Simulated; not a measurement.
# Ge4Rh2Au3: one candidate of a structure search, part 4 of 4

The task: take a trial cell of Ge4Rh2Au3 to zero force and stress.

DFT PBE, scalar-relativistic, plane waves, PAW. Earlier steps stand in the parts before.

## 6. Final relaxation

The end of the coarse run is made exact in the group found at a tolerance of 0.06 Å and reduced to its primitive cell.

input.yaml reads:

```yaml
crystal:
  lattice:
    - [5.512319576, 0.0, 0.0]
    - [-2.756159788, 4.7738087866, 0.0]
    - [0.0, 0.0, 7.2821534369]
  atoms:
    - { symbol: Ge, position: [0.0, 0.0, 0.0705693777] }
    - { symbol: Ge, position: [0.5, 0.0, 0.4526802596] }
    - { symbol: Ge, position: [0.0, 0.5, 0.4526802596] }
    - { symbol: Ge, position: [0.5, 0.5, 0.4526802596] }
    - { symbol: Rh, position: [0.0, 0.0, 0.3855383497] }
    - { symbol: Rh, position: [0.0, 0.0, 0.7573904246] }
    - { symbol: Au, position: [0.5, 0.0, 0.8196406697] }
    - { symbol: Au, position: [0.0, 0.5, 0.8196406697] }
    - { symbol: Au, position: [0.5, 0.5, 0.8196406697] }
basis:
  ecutwfc: 420
kpoints:
  mp_grid: { grid: [12, 12, 6] }
hamiltonian:
  xc: pbe
scf:
  occupations: { method: gaussian, width: 0.1 }
output:
  forces: true
  stress: true
  eigenvalues: true
relax:
  adjacent_minimum: "off"
  f_tol: 0.01
  max_steps: 80
  cell: { stress_tol: 0.05 }
```

Command:

```console
dft run input.yaml --threads 1 --pin off --max-ram 2560MiB --backend cpu --events-out ev --progress --plain --runs-dir out
```

The log of the run:

```text
Warning: RAYON_NUM_THREADS=1 ignored (pool sized by the plan → 1); use --threads N
Engine: dft, x86_64-unknown-linux-gnu
Pseudopotentials: kind: paw
Pseudopotential: Ge, paw, valence charge 14, recommended cutoff 420 eV (normal), Ge.paw
Pseudopotential: Rh, paw, valence charge 17, recommended cutoff 420 eV (normal), Rh.paw
Pseudopotential: Au, paw, valence charge 19, recommended cutoff 420 eV (normal), Au.paw
Functional definition: PBE
  parameter kappa = 0.804
  parameter beta = 0.06672455060314922
  exchange = pbe_x(kappa = kappa, mu = beta*pi^2/3)
  correlation = pbe_c(beta = beta)
Crystal: 9 atoms, lattice volume = 191.628 Å³
Basis set: ecut = 420 eV, 3715 PW (Γ), exchange–correlation on 80×80×100 points (8 copies of the dense FFT grid, shifted against one another)
Bands: 89, of which v1, the nominal top of the filled ones, is band 74 counted from 1 (73 counted from 0)
Symmetry: 12 space group operations
Space group: P6mm (ITA 183), of the structure as read, at distance tolerance 5.8e-5 Å
k-points: 76 of 864 (time reversal used)
Non-local potential: Ge, projectors of the file, l = 0: 2, l = 1: 2, l = 2: 3, l = 3: 1
Non-local potential: Rh, projectors of the file, l = 0: 3, l = 1: 2, l = 2: 2, l = 3: 1
Non-local potential: Au, projectors of the file, l = 0: 3, l = 1: 2, l = 2: 2, l = 3: 1
PAW form: soft (Blöchl's): semilocal exchange-correlation on the pseudo side does not see the compensation charge
PAW one-centre angular grid: Ge, 590 points (default); XC on 64 Gauss nodes
PAW one-centre angular grid: Rh, 590 points (default); XC on 64 Gauss nodes
PAW one-centre angular grid: Au, 590 points (default); XC on 64 Gauss nodes
Initial density: superposition of atomic densities (neutral atoms: chi_scale 0, normalization atom), corrected by the library's trained network
Initial wavefunctions: pseudopotential atomic-orbital guess
Functional: x = pbe(κ = 0.804, μ = 0.2195149727645171), c = pbe(β = 0.06672455060314922)
SCF iter   1: F=—  HF=-69432.114015 eV  |F-HF|=—  |Δ(HF+E_count)|=         —  Δρ=5.32e-3  dr2=2.97e-2  ethr=1.77e-3  ⟨swp⟩=5.6  Hψ=22651  notcnv=0  defer=118
preconditioner: auto → LDOS  [metal: Δε(μ)=0.002 eV  Ē_g=15.458 eV  σ=0.100 eV  W_gap=0.01  n_scr=54 (ndim 8)  ℏωp=27.7 eV  f_vac=0.113  D(μ)=6.63/eV (n_scr^D=52)  β→1.0]
SCF iter   2: F=—  HF=-69432.116467 eV  |F-HF|=—  |Δ(HF+E_count)|=   2.45e-3  Δρ=2.84e-3  dr2=1.23e-2  ethr=2.02e-5  ⟨swp⟩=2.0  Hψ=13256  notcnv=0  defer=200
SCF iter   3: F=—  HF=-69432.113180 eV  |F-HF|=—  |Δ(HF+E_count)|=   3.29e-3  Δρ=5.50e-4  dr2=1.18e-3  ethr=8.35e-6  ⟨swp⟩=2.0  Hψ=11039  notcnv=0  defer=200
SCF iter   4: F=—  HF=-69432.113073 eV  |F-HF|=—  |Δ(HF+E_count)|=   1.06e-4  Δρ=2.35e-4  dr2=8.77e-5  ethr=8.06e-7  ⟨swp⟩=2.0  Hψ=8564  notcnv=0  defer=200
SCF iter   5: F=—  HF=-69432.113006 eV  |F-HF|=—  |Δ(HF+E_count)|=   6.74e-5  Δρ=4.56e-5  dr2=6.09e-6  ethr=5.96e-8  ⟨swp⟩=2.0  Hψ=10714  notcnv=0  defer=200
SCF iter   6: F=—  HF=-69432.113008 eV  |F-HF|=—  |Δ(HF+E_count)|=   1.90e-6  Δρ=1.71e-5  dr2=7.31e-7  ethr=4.15e-9  ⟨swp⟩=2.0  Hψ=10498  notcnv=0  defer=200
SCF iter   7: F=-69432.113008 eV  HF=-69432.113008 eV  |F-HF|=7.20e-9  |Δ(HF+E_count)|=   3.99e-9  Δρ=4.23e-6  dr2=4.44e-8  ethr=6.80e-11  ⟨swp⟩=10.6  Hψ=31177  notcnv=0
SCF 1 converged in 7 iterations: F = -69432.113008 eV  dr2 = 4.44e-8
relax step   1: F+E_penalty+E_count = -69432.11300770 eV  Δ(F+E_penalty+E_count) = +0.000e0 eV  max|allowed force component| = 5.339e-2 eV/Å  Δτ_max = 0.0000 Å  P = -0.273 GPa  Ω = 191.628 Å³  (7 SCF iters, dr2 threshold 1.00e-7 eV, accepted)
Crystal: 9 atoms, lattice volume = 190.559 Å³
Basis set: ecut = 420 eV, 3667 PW (Γ), exchange–correlation on 80×80×100 points (8 copies of the dense FFT grid, shifted against one another)
Initial density: handed on by an earlier stage of this run
Initial wavefunctions: those handed on with the density
iter 1 solved again at ethr=1.56e-5 eV; its pass at ethr=3.10e-3 eV (dr2=2.29e-2 eV) is discarded
SCF iter   1: F=—  HF=-69432.117773 eV  |F-HF|=—  |Δ(HF+E_count)|=         —  Δρ=2.32e-3  dr2=2.29e-2  ethr=1.56e-5  ⟨swp⟩=2.0  Hψ=26883  notcnv=0
preconditioner: auto → LDOS  [metal: Δε(μ)=0.007 eV  Ē_g=15.482 eV  σ=0.100 eV  W_gap=0.04  n_scr=54 (ndim 8)  ℏωp=27.8 eV  f_vac=0.111  D(μ)=6.52/eV (n_scr^D=52)  β→1.0]
SCF iter   2: F=—  HF=-69432.116542 eV  |F-HF|=—  |Δ(HF+E_count)|=   1.23e-3  Δρ=1.16e-3  dr2=6.01e-3  ethr=1.56e-5  ⟨swp⟩=2.0  Hψ=9040  notcnv=0
SCF iter   3: F=—  HF=-69432.115447 eV  |F-HF|=—  |Δ(HF+E_count)|=   1.09e-3  Δρ=3.99e-4  dr2=9.84e-4  ethr=4.09e-6  ⟨swp⟩=2.0  Hψ=11687  notcnv=0
SCF iter   4: F=—  HF=-69432.115300 eV  |F-HF|=—  |Δ(HF+E_count)|=   1.47e-4  Δρ=1.34e-4  dr2=8.98e-5  ethr=6.69e-7  ⟨swp⟩=2.0  Hψ=8404  notcnv=0
SCF iter   5: F=—  HF=-69432.115167 eV  |F-HF|=—  |Δ(HF+E_count)|=   1.33e-4  Δρ=2.62e-5  dr2=3.04e-6  ethr=6.11e-8  ⟨swp⟩=1.7  Hψ=7311  notcnv=0
SCF iter   6: F=-69432.115167 eV  HF=-69432.115167 eV  |F-HF|=2.26e-8  |Δ(HF+E_count)|=   1.19e-7  Δρ=6.06e-6  dr2=5.05e-8  ethr=5.38e-10  ⟨swp⟩=5.9  Hψ=25887  notcnv=0
SCF 2 converged in 6 iterations: F = -69432.115167 eV  dr2 = 5.05e-8
relax step   2: F+E_penalty+E_count = -69432.11516730 eV  Δ(F+E_penalty+E_count) = -2.160e-3 eV  max|allowed force component| = 2.870e-2 eV/Å  Δτ_max = 0.0170 Å  P = +0.337 GPa  Ω = 190.559 Å³  energy of the carried Pulay correction = +3.054e-4 eV  (6 SCF iters, dr2 threshold 7.91e-7 eV, accepted)
Crystal: 9 atoms, lattice volume = 191.287 Å³
Basis set: ecut = 420 eV, 3691 PW (Γ), exchange–correlation on 80×80×100 points (8 copies of the dense FFT grid, shifted against one another)
iter 1 solved again at ethr=3.35e-6 eV; its pass at ethr=3.10e-3 eV (dr2=4.93e-3 eV) is discarded
SCF iter   1: F=—  HF=-69432.116476 eV  |F-HF|=—  |Δ(HF+E_count)|=         —  Δρ=9.28e-4  dr2=5.22e-3  ethr=3.35e-6  ⟨swp⟩=2.4  Hψ=22596  notcnv=0
preconditioner: auto → LDOS  [metal: Δε(μ)=0.002 eV  Ē_g=15.466 eV  σ=0.100 eV  W_gap=0.01  n_scr=54 (ndim 8)  ℏωp=27.8 eV  f_vac=0.111  D(μ)=6.54/eV (n_scr^D=52)  β→1.0]
SCF iter   2: F=—  HF=-69432.116050 eV  |F-HF|=—  |Δ(HF+E_count)|=   4.27e-4  Δρ=4.53e-4  dr2=7.88e-4  ethr=3.35e-6  ⟨swp⟩=2.0  Hψ=8751  notcnv=0
SCF iter   3: F=—  HF=-69432.115943 eV  |F-HF|=—  |Δ(HF+E_count)|=   1.07e-4  Δρ=2.25e-4  dr2=2.45e-4  ethr=5.36e-7  ⟨swp⟩=2.1  Hψ=11841  notcnv=0
SCF iter   4: F=—  HF=-69432.115809 eV  |F-HF|=—  |Δ(HF+E_count)|=   1.34e-4  Δρ=1.01e-4  dr2=4.03e-5  ethr=1.66e-7  ⟨swp⟩=2.0  Hψ=7955  notcnv=0
SCF iter   5: F=—  HF=-69432.115802 eV  |F-HF|=—  |Δ(HF+E_count)|=   6.63e-6  Δρ=1.82e-5  dr2=2.07e-6  ethr=2.74e-8  ⟨swp⟩=2.0  Hψ=8342  notcnv=0
SCF iter   6: F=-69432.115802 eV  HF=-69432.115802 eV  |F-HF|=2.05e-8  |Δ(HF+E_count)|=   2.91e-7  Δρ=3.36e-6  dr2=3.23e-8  ethr=2.90e-10  ⟨swp⟩=5.6  Hψ=24860  notcnv=0
SCF 3 converged in 6 iterations: F = -69432.115802 eV  dr2 = 3.23e-8
relax step   3: F+E_penalty+E_count = -69432.11580184 eV  Δ(F+E_penalty+E_count) = -6.345e-4 eV  max|allowed force component| = 1.318e-2 eV/Å  Δτ_max = 0.0057 Å  P = -0.063 GPa  Ω = 191.287 Å³  energy of the carried Pulay correction = +9.709e-5 eV  (6 SCF iters, dr2 threshold 4.26e-7 eV, accepted)
[... 10 lines left out ...]
relax step   4: F+E_penalty+E_count = -69432.11590620 eV  Δ(F+E_penalty+E_count) = -1.044e-4 eV  max|allowed force component| = 5.907e-3 eV/Å  Δτ_max = 0.0026 Å  P = +0.006 GPa  Ω = 191.141 Å³  energy of the carried Pulay correction = +1.390e-4 eV  (6 SCF iters, dr2 threshold 1.35e-8 eV, accepted)
Initial wavefunctions: pseudopotential atomic-orbital guess (no wavefunctions were taken with the density)
iter 1 solved again at ethr=1.83e-7 eV; its pass at ethr=3.10e-3 eV (dr2=2.69e-4 eV) is discarded
SCF iter   1: F=—  HF=-69432.113502 eV  |F-HF|=—  |Δ(HF+E_count)|=         —  Δρ=2.29e-4  dr2=3.09e-6  ethr=1.83e-7  ⟨swp⟩=4.0  Hψ=39537  notcnv=0
preconditioner: auto → LDOS  [metal: Δε(μ)=0.001 eV  Ē_g=15.469 eV  σ=0.100 eV  W_gap=0.01  n_scr=54 (ndim 8)  ℏωp=27.8 eV  f_vac=0.111  D(μ)=6.55/eV (n_scr^D=52)  β→1.0]
SCF iter   2: F=—  HF=-69432.115774 eV  |F-HF|=—  |Δ(HF+E_count)|=   2.27e-3  Δρ=1.09e-5  dr2=9.19e-7  ethr=2.11e-9  ⟨swp⟩=3.2  Hψ=11414  notcnv=0
SCF iter   3: F=—  HF=-69432.115774 eV  |F-HF|=—  |Δ(HF+E_count)|=   1.57e-7  Δρ=6.04e-6  dr2=9.60e-8  ethr=6.25e-10  ⟨swp⟩=2.0  Hψ=9229  notcnv=0
SCF iter   4: F=—  HF=-69432.115774 eV  |F-HF|=—  |Δ(HF+E_count)|=   2.28e-7  Δρ=3.29e-6  dr2=6.52e-8  ethr=6.53e-11  ⟨swp⟩=2.0  Hψ=11819  notcnv=0
SCF iter   5: F=—  HF=-69432.115774 eV  |F-HF|=—  |Δ(HF+E_count)|=   6.97e-8  Δρ=1.05e-6  dr2=3.71e-9  ethr=4.44e-11  ⟨swp⟩=2.0  Hψ=9158  notcnv=0
SCF iter   6: F=—  HF=-69432.115774 eV  |F-HF|=—  |Δ(HF+E_count)|=   2.78e-9  Δρ=3.74e-7  dr2=3.65e-10  ethr=2.52e-12  ⟨swp⟩=2.2  Hψ=10140  notcnv=0
SCF iter   7: F=-69432.115774 eV  HF=-69432.115774 eV  |F-HF|=4.37e-11  |Δ(HF+E_count)|=  5.82e-11  Δρ=7.12e-8  dr2=1.51e-11  ethr=1.00e-12  ⟨swp⟩=4.4  Hψ=21152  notcnv=0
SCF 5 converged in 7 iterations: F = -69432.115774 eV  dr2 = 1.51e-11
relax step   5: F+E_penalty+E_count = -69432.11577426 eV  Δ(F+E_penalty+E_count) = +1.319e-4 eV  max|allowed force component| = 5.897e-3 eV/Å  Δτ_max = 0.0000 Å  P = +0.006 GPa  Ω = 191.141 Å³  stress off target by 1.92e-2 GPa  SCF on the basis re-selected at this cell (its energy is not comparable with the rows above)  (7 SCF iters)
basis re-selected at this cell: Δ(F+E_penalty+E_count) = +1.319e-4 eV, ΔP = +0.000 GPa vs the last step (what re-selecting the basis moved, of the pressure what is left beyond the Pulay correction that the steps carried, after the strain that the cell walked since its last selection, with what the two solves' SCF thresholds leave and, on support functions, any second-order correction that the steps lacked; it is no measure of the basis error at this ecutwfc). This SCF's stress stands 1.92e-2 GPa from its target on what of the cell is left free (relax.cell.stress_tol is 5.00e-2 GPa) and its largest allowed force component is 5.90e-3 eV/Å (relax.f_tol is 1.00e-2 eV/Å): within both
SCF converged after 7 iterations
Free energy (F): -69432.115774 eV
Harris-Foulkes:  -69432.115774 eV  (|F-HF|=4.37e-11)
Internal energy: -69432.083044 eV  (E = F + TS)
E sigma→0 (E₀):  -69432.099409 eV
Entropy (-TS):   -0.032730 eV (-3.637 meV/atom)
Fermi energy:    12.196589 eV
--- Per-component energies (eV) ---
  E_band       = -1983.749432
  E_kinetic    = 3401.961940
  E_local      = -23540.431191  (includes V_loc(G=0)·N_el)
  E_nonlocal   = 2596.966465
  E_hartree    = 10027.103489
  E_xc         = -1427.320148
  E_vxc        = -1636.797252  (∫ρ·V_xc dr)
  E_paw        = -44363.115535  (= ΣΔE_a)
  E_vpaw       = -2859.663628  (= ΣTr[D̂ρ^β])
  E_aug_tail   = 0.007292  (compensation charges beyond the density's cutoff)
  E_ewald      = -16127.255356
  E_smearing   = -0.032730  (= −TS)
  E_closure    = 0.000000  (closes the sum)
  Σ components = -69432.115774   (vs F -69432.115774, Δ=0.00e0)
--- Forces (eV/Å), atoms counted from 1 ---
  atom   1  Ge     0.00000000     0.00000000     0.00000857
  atom   2  Ge     0.00000000    -0.00000000    -0.00072343
  atom   3  Ge     0.00000000    -0.00000000    -0.00072343
  atom   4  Ge    -0.00000000    -0.00000000    -0.00072343
  atom   5  Rh     0.00000000    -0.00000000     0.00589686
  atom   6  Rh     0.00000000     0.00000000    -0.00441375
  atom   7  Au     0.00000000    -0.00000000     0.00022555
  atom   8  Au    -0.00000000    -0.00000000     0.00022555
  atom   9  Au    -0.00000000     0.00000000     0.00022555
  max |Σ_I F_I| component: 1.95e-6 eV/Å
--- Stress (GPa, compression-positive) ---
       -0.000115      -0.000000       0.000000
       -0.000000      -0.000115      -0.000000
        0.000000      -0.000000       0.019227
  P = ⅓ Tr σ = 0.0063 GPa (0.063 kbar)
--- Band table (eV; the first three rows and the last of 76) ---
  k-point 0: bands = ["-93.2850", "-93.2723", "-93.2723", "-65.8645", "-65.7203", "-44.8991", "-44.7837", "-44.7837", "-44.7143", "-44.6878", "-44.6878", "-44.6471", "-44.6267", "-44.6267", "-34.0042", "-33.7749", "-33.7157", "-33.7157", "-33.5769", "-33.5769", "-12.6820", "-12.6292", "-12.6292", "-12.6175", "-12.6083", "-12.6083", "-12.5630", "-12.5630", "-12.5582", "-12.5192", "-12.5192", "-12.5129", "-12.5129", "-12.5089", "-12.4870", "-12.4785", "-12.4785", "-12.4671", "-12.4671", "-12.3993", "0.7176", "3.3888", "4.7604", "5.3445", "5.3445", "6.0511", "6.0511", "6.1155", "6.3985", "6.9817", "6.9817", "7.3325", "8.0173", "8.4255", "8.4255", "8.7626", "8.7626", "9.0861", "9.1537", "9.1537", "9.2702", "9.3644", "9.3644", "9.4806", "9.8817", "9.8817", "10.8902", "10.8902", "10.9262", "11.3847", "11.3847", "11.9228", "11.9228", "12.0986", "13.0558", "13.2764", "13.2764", "13.3976", "14.1662", "14.1662", "15.9107", "15.9107", "16.1929", "16.2779", "16.2779", "17.1974", "18.4810", "18.6616", "19.1871"]
  k-point 1: bands = ["-93.2850", "-93.2723", "-93.2723", "-65.8645", "-65.7203", "-44.8991", "-44.7837", "-44.7837", "-44.7143", "-44.6878", "-44.6878", "-44.6471", "-44.6267", "-44.6267", "-34.0034", "-33.7758", "-33.7157", "-33.7157", "-33.5769", "-33.5769", "-12.6820", "-12.6292", "-12.6292", "-12.6175", "-12.6083", "-12.6083", "-12.5630", "-12.5630", "-12.5582", "-12.5192", "-12.5192", "-12.5129", "-12.5129", "-12.5089", "-12.4867", "-12.4785", "-12.4785", "-12.4671", "-12.4671", "-12.3993", "0.7312", "3.3499", "4.7942", "5.3531", "5.3531", "6.0495", "6.0495", "6.1302", "6.3907", "6.9817", "6.9817", "7.2949", "8.0356", "8.4253", "8.4253", "8.7261", "8.7261", "8.8367", "9.0860", "9.1369", "9.1369", "9.3703", "9.3703", "9.9081", "9.9451", "9.9451", "10.8277", "10.8277", "10.9262", "11.3889", "11.3889", "11.9220", "11.9220", "12.2265", "13.2295", "13.2295", "13.2912", "13.3498", "14.2455", "14.2455", "15.8848", "16.0393", "16.0393", "16.3631", "16.3631", "16.6000", "18.6269", "18.6663", "20.1548"]
  k-point 2: bands = ["-93.2850", "-93.2723", "-93.2723", "-65.8644", "-65.7203", "-44.8991", "-44.7837", "-44.7837", "-44.7143", "-44.6878", "-44.6878", "-44.6471", "-44.6267", "-44.6267", "-34.0018", "-33.7774", "-33.7157", "-33.7157", "-33.5769", "-33.5769", "-12.6820", "-12.6292", "-12.6292", "-12.6175", "-12.6083", "-12.6083", "-12.5631", "-12.5631", "-12.5582", "-12.5192", "-12.5192", "-12.5129", "-12.5129", "-12.5089", "-12.4862", "-12.4785", "-12.4785", "-12.4671", "-12.4671", "-12.3993", "0.7591", "3.2738", "4.8607", "5.3708", "5.3708", "6.0461", "6.0461", "6.1673", "6.3754", "6.9815", "6.9815", "7.2407", "8.0721", "8.3530", "8.4248", "8.4248", "8.6551", "8.6551", "9.0858", "9.1105", "9.1105", "9.3773", "9.3773", "10.1025", "10.1025", "10.4825", "10.6701", "10.6701", "10.9262", "11.3964", "11.3964", "11.9206", "11.9206", "12.3013", "13.1443", "13.1443", "13.2571", "13.9800", "14.3982", "14.3982", "15.0228", "16.1035", "16.3032", "16.3032", "16.5942", "16.5942", "18.6759", "18.9528", "20.2957"]
  k-point 75: bands = ["-93.2787", "-93.2787", "-93.2723", "-65.8644", "-65.7203", "-44.7954", "-44.7954", "-44.7429", "-44.7011", "-44.7011", "-44.6878", "-44.6837", "-44.6837", "-44.6672", "-34.0010", "-33.7781", "-33.7160", "-33.7160", "-33.5792", "-33.5792", "-12.6129", "-12.6129", "-12.6082", "-12.6082", "-12.5835", "-12.5811", "-12.5811", "-12.5491", "-12.5426", "-12.5399", "-12.5254", "-12.5254", "-12.5235", "-12.5235", "-12.4860", "-12.4850", "-12.4850", "-12.4786", "-12.4786", "-12.4747", "2.3813", "2.3813", "3.6390", "4.5323", "6.4663", "6.4663", "6.9423", "7.2143", "7.2143", "7.4848", "7.5111", "7.5111", "7.6653", "7.6653", "7.7350", "8.1685", "8.1685", "8.3417", "8.5822", "8.5822", "8.7472", "9.1043", "9.3761", "9.3761", "9.8827", "9.8827", "10.3884", "10.3884", "10.4264", "10.8828", "11.5897", "11.5897", "12.3345", "12.3345", "12.8480", "13.2334", "13.2334", "13.8896", "14.5189", "14.5189", "16.7018", "16.7202", "16.7321", "16.7321", "17.2898", "17.2898", "17.3254", "19.9904", "19.9904"]
--- Relaxed structure (4 steps of the walk, 4 accepted, 1 SCFs on fresh bases) ---
  F+E_penalty+E_count = -69432.11577426 eV   max|allowed force component| = 5.897e-3 eV/Å   (the final SCF, on the basis selected at the relaxed cell)
  cell:  # Å, volume = 191.1406 Å³
    - [5.499192627552925, 4.857946804228657e-19, -9.820958076485491e-34]
    - [-2.7495963137764625, 4.76244051576493, -2.797357722020171e-34]
    - [-1.2974161353355954e-33, -1.1757833726478832e-33, 7.298346190277041]
  atoms:
    - { symbol: Ge, position: [-8.601969253716153e-36, 2.8127340003652104e-35, 0.07185342688657012] }
    - { symbol: Ge, position: [0.49999999999999994, -1.0516196544335901e-34, 0.4516449816751302] }
    - { symbol: Ge, position: [1.6230848882759857e-34, 0.49999999999999994, 0.4516449816751302] }
    - { symbol: Ge, position: [0.49999999999999994, 0.49999999999999994, 0.4516449816751302] }
    - { symbol: Rh, position: [6.071284500066505e-35, 4.0104368782961946e-35, 0.3861516133513387] }
    - { symbol: Rh, position: [-7.400741454437795e-35, 7.95550205955132e-36, 0.7590567818439042] }
    - { symbol: Au, position: [0.49999999999999994, 1.574626463759386e-35, 0.8194880575975986] }
    - { symbol: Au, position: [2.9450093245274836e-34, 0.49999999999999994, 0.8194880575975986] }
    - { symbol: Au, position: [0.49999999999999994, 0.49999999999999994, 0.8194880575975986] }
```

Run time: 7.2 min. Hardware: 1 thread of Intel Xeon at 2.60GHz (Ice Lake), shared host; peak memory 1.2 GiB.

The steps of the relaxation:

```
step  E - E(step 1) (eV/cell)  largest force component (eV/Å)  pressure (GPa)  volume (Å³)
   1                   0.0000                          0.0534           -0.27       191.63
   2                  -0.0022                          0.0287            0.34       190.56
   3                  -0.0028                          0.0132           -0.06       191.29
   4                  -0.0029                          0.0059            0.01       191.14
   5                  -0.0028                          0.0059            0.01       191.14
```

Step 1 is the start. Step 5 repeats the geometry before it on a plane-wave basis chosen anew for that cell, so its energy need not be comparable with the rows above.

|  | before | after | change |
| --- | --- | --- | --- |
| a (Å) | 5.512 | 5.499 | -0.2 % |
| b (Å) | 5.512 | 5.499 | -0.2 % |
| c (Å) | 7.282 | 7.298 | +0.2 % |
| volume (Å³/atom) | 21.29 | 21.24 | -0.3 % |
| shortest distance (Å) | 2.281 | 2.283 | +0.1 % |
| space group (0.01 Å) | P6mm | P6mm | same |

The run keeps the 12 symmetry operations of the start, so it could not have lowered the symmetry.

## 7. What came out

This closing draws on all 4 parts. Changes of volume or cell count from the first structure of part 1.

```
                              quantity                                                                       value
symmetry at the end (tolerance 0.05 Å)                                                  space group P6mm (No. 183)
                     conventional cell  a = 5.499 Å, b = 5.499 Å, c = 7.298 Å, α = 90.00°, β = 90.00°, γ = 120.00°
                                volume                                                               21.24 Å³/atom
              energy over the elements                                                               +0.18 eV/atom
                       gap on the mesh                                                                none (metal)
```

In words: The space group P6mm (No. 183) is kept, and the volume per atom grows by 11.8 % from the first guess. The formation energy is positive, so the separate elements lie lower. No finished test with a distortion of lower symmetry is shown, so the end may be a saddle point. Spin-orbit coupling is left out for Au. Other magnetic orders were not searched.
